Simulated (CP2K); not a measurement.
# GeSe (Germanium monoselenide) at PBE/DZVP-MOLOPT-SR-GTH (core potential)

Aim: the energy change on altering one bond length of GeSe (Germanium monoselenide) at PBE/DZVP-MOLOPT-SR-GTH (core potential), from 2 runs. 

Program for the calculation: CP2K 2026.2.

2 further runs of the same task are left out: 2 that didn't finish.

## Step 1: The system as given

GeSe has 2 atoms, charge 0, and is taken as a singlet. SMILES: `[Ge-]#[Se+]`. The bond length is the measured one.

Bond lengths: Ge1–Se2 2.135 Å.

## Step 2: The energy at PBE/DZVP-MOLOPT-SR-GTH (core potential)

Contents of mol.inp:

```
&GLOBAL
    PROJECT mol
    RUN_TYPE ENERGY
    PRINT_LEVEL MEDIUM
&END

&FORCE_EVAL
    METHOD Quickstep
    &DFT
        BASIS_SET_FILE_NAME BASIS_MOLOPT
        POTENTIAL_FILE_NAME GTH_POTENTIALS
        CHARGE 0
        MULTIPLICITY 1
        ! Quickstep
        &QS
            METHOD GPW
            EPS_DEFAULT 1.0E-10
        &END
        &MGRID
            CUTOFF 400
            REL_CUTOFF 50
            NGRIDS 4
        &END
        ! isolated system
        &POISSON
            PERIODIC NONE
            POISSON_SOLVER MULTIPOLE
        &END
        ! self-consistent field
        &SCF
            SCF_GUESS ATOMIC
            EPS_SCF 1.0E-06
            MAX_SCF 40
            &OT ON
                MINIMIZER CG
                PRECONDITIONER FULL_ALL
            &END
            &OUTER_SCF
                EPS_SCF 1.0E-06
                MAX_SCF 5
            &END
        &END
        &XC
            &XC_FUNCTIONAL PBE
            &END
        &END
        ! extra output
        &PRINT
            &MOMENTS
                PERIODIC F
                REFERENCE COM
                MAX_MOMENT 1
            &END
            &MO_CUBES
                NLUMO 1
                NHOMO -1
                WRITE_CUBE F
            &END
            &HIRSHFELD OFF
            &END
        &END
    &END
    &SUBSYS
        &CELL
            ABC [angstrom] 7 7 9.1
            PERIODIC NONE
        &END
        &COORD
            Ge     0.000000     0.000000     0.000000
            Se     0.000000     0.000000     2.134629
        &END
        &TOPOLOGY
            &CENTER_COORDINATES
            &END
        &END
        &KIND Ge
            BASIS_SET DZVP-MOLOPT-SR-GTH-q4
            POTENTIAL GTH-PBE-q4
        &END
        &KIND Se
            BASIS_SET DZVP-MOLOPT-SR-GTH-q6
            POTENTIAL GTH-PBE-q6
        &END
    &END
&END
```

Launch:

```
$ OMP_NUM_THREADS=1 cp2k.psmp -i mol.inp -o mol.out
```

Standard output:

```text
CP2K| version string:                                       CP2K version 2026.2
[...]
 GLOBAL| Method name                                                        CP2K
[...]
 GLOBAL| Run type                                                         ENERGY
[...]
 DFT| Spin restricted Kohn-Sham (RKS) calculation                            RKS
 DFT| Multiplicity                                                             1
[...]
 DFT| Charge                                                                   0
[...]
 FUNCTIONAL| PBE:
 QS| Method:                                                                 GPW
[...]
 QS| Density cutoff [a.u.]:                                                200.0
[...]
 QS| Relative density cutoff [a.u.]:                                        25.0
[...]
                             - Atoms:                                          2
[...]
                             - Spherical basis functions:                     26
[...]
 Number of electrons:                                                         10
[...]
     1 OT CG       0.15E+00    0.5     0.16066024       -12.8715552328 -1.29E+01
[...]
    19 OT CG       0.80E-01    0.5     0.00000072       -13.3220217411 -1.26E-11
  *** SCF run converged in    19 steps ***
[...]
  Overlap energy of the core charge distribution:               0.00000033364635
  Self energy of the core charge distribution:                -28.27093773768714
  Core Hamiltonian energy:                                      6.33454622867772
  Hartree energy:                                              11.73883557354442
  Exchange-correlation energy:                                 -3.12446613926304
  Total energy:                                               -13.32202174108169
[...]
                     Mulliken Population Analysis
 #  Atom  Element  Kind  Atomic population                           Net charge
       1     Ge       1          3.725300                              0.274700
       2     Se       2          6.274700                             -0.274700
 # Total charge                             10.000000                  0.000000
[...]
  Dipole moment [Debye]
    X=  0.4162697E-05 Y=  0.1751167E-05 Z= -0.1773933E+01  Total=      1.7739328
[...]
 HOMO - LUMO gap [eV] :    3.472143
 ENERGY| Total FORCE_EVAL ( QS ) energy [hartree]            -13.322021741081693
[...]
```

It took 16 s on 1 thread of Arm Neoverse V2, shared host; peak memory 0.47 GiB.

## Step 3: The distorted shape

Contents of calc.inp:

```
&FORCE_EVAL
  METHOD Quickstep
  &DFT
    BASIS_SET_FILE_NAME BASIS_MOLOPT
    POTENTIAL_FILE_NAME GTH_POTENTIALS
    &QS
      METHOD GPW
      EPS_DEFAULT 1.0E-10
    &END QS
    &MGRID
      CUTOFF 400
      REL_CUTOFF 50
      NGRIDS 4
    &END MGRID
    &POISSON
      PERIODIC NONE
      POISSON_SOLVER MULTIPOLE
    &END POISSON
    &SCF
      SCF_GUESS ATOMIC
      EPS_SCF 1.0E-06
      MAX_SCF 100
      ADDED_MOS 3
      &DIAGONALIZATION
        ALGORITHM STANDARD
      &END DIAGONALIZATION
      &MIXING
        METHOD PULAY_MIXING
        ALPHA 0.4
        NBUFFER 4
      &END MIXING
    &END SCF
    &XC
      &XC_FUNCTIONAL PBE
      &END XC_FUNCTIONAL
    &END XC
    &PRINT
      &MOMENTS
        PERIODIC F
        REFERENCE COM
        MAX_MOMENT 1
      &END MOMENTS
      &MO ON
        ENERGIES T
        OCCUPATION_NUMBERS T
        NDIGITS 6
        &EACH
          QS_SCF 0
        &END EACH
        ADD_LAST NUMERIC
      &END MO
      &HIRSHFELD OFF
      &END HIRSHFELD
    &END PRINT
  &END DFT
  &SUBSYS
    &CELL
      ABC 7 7 9.5
      PERIODIC NONE
    &END CELL
    &COORD
      Ge     0.000000     0.000000    -0.320171
      Se     0.000000     0.000000     2.134629
    &END COORD
    &TOPOLOGY
      &CENTER_COORDINATES
      &END CENTER_COORDINATES
    &END TOPOLOGY
    &KIND Ge
      BASIS_SET DZVP-MOLOPT-SR-GTH-q4
      POTENTIAL GTH-PBE-q4
    &END KIND
    &KIND Se
      BASIS_SET DZVP-MOLOPT-SR-GTH-q6
      POTENTIAL GTH-PBE-q6
    &END KIND
  &END SUBSYS
&END FORCE_EVAL

&GLOBAL
  PROJECT calc
  RUN_TYPE ENERGY
  PRINT_LEVEL MEDIUM
&END GLOBAL
```

Launch:

```
$ OMP_NUM_THREADS=1 cp2k.psmp -i calc.inp > calc.out 2>&1
```

Standard output:

```text
CP2K| version string:                                       CP2K version 2026.2
[...]
 GLOBAL| Method name                                                        CP2K
[...]
 GLOBAL| Run type                                                         ENERGY
[...]
 DFT| Spin restricted Kohn-Sham (RKS) calculation                            RKS
 DFT| Multiplicity                                                             1
[...]
 DFT| Charge                                                                   0
[...]
 FUNCTIONAL| PBE:
 QS| Method:                                                                 GPW
[...]
 QS| Density cutoff [a.u.]:                                                200.0
[...]
 QS| Relative density cutoff [a.u.]:                                        25.0
[...]
                             - Atoms:                                          2
[...]
                             - Spherical basis functions:                     26
[...]
 Number of electrons:                                                         10
[...]
     1 NoMix/Diag. 0.40E+00    0.5     0.61825098       -13.1668548977 -1.32E+01
[...]
    15 Pulay/Diag. 0.40E+00    0.5     0.00000083       -13.2994065233 -3.97E-06
  *** SCF run converged in    15 steps ***
[...]
  Overlap energy of the core charge distribution:               0.00000000218633
  Self energy of the core charge distribution:                -28.27093773768714
  Core Hamiltonian energy:                                      6.14879710679435
  Hartree energy:                                              11.87246971735330
  Exchange-correlation energy:                                 -3.04973561191208
  Total energy:                                               -13.29940652326523
[...]
                     Mulliken Population Analysis
 #  Atom  Element  Kind  Atomic population                           Net charge
       1     Ge       1          3.708911                              0.291089
       2     Se       2          6.291089                             -0.291089
 # Total charge                             10.000000                 -0.000000
[...]
  Dipole moment [Debye]
    X= -0.6481480E-12 Y= -0.6437203E-12 Z= -0.2828432E+01  Total=      2.8284319
 ENERGY| Total FORCE_EVAL ( QS ) energy [hartree]            -13.299406523265228
[...]
```

Wall time 8.4 s (1 thread of Arm Neoverse V2, shared host); peak memory 0.62 GiB.

## Step 4: What came out

Level: PBE/DZVP-MOLOPT-SR-GTH (core potential).

| quantity | value |
| --- | --- |
| first shape: total energy | -13.32202 Eh |
| first shape: dipole moment | 1.77 D |
| first shape: HOMO energy | -6.15 eV |
| first shape: LUMO energy | -2.68 eV |
| first shape: HOMO–LUMO gap | 3.47 eV |
| distorted shape: total energy | -13.29941 Eh |
| distorted shape: dipole moment | 2.83 D |
| distorted shape: HOMO energy | -5.57 eV |
| distorted shape: LUMO energy | -3.31 eV |
| distorted shape: HOMO–LUMO gap | 2.27 eV |
| energy change with the Ge1–Se2 bond stretched from 2.135 to 2.455 Å | 0.615 eV |

With the Ge1–Se2 bond stretched from 2.135 to 2.455 Å the energy rises by 0.62 eV (59.4 kJ/mol). The first shape isn't relaxed at this level, so the change isn't measured from a minimum.
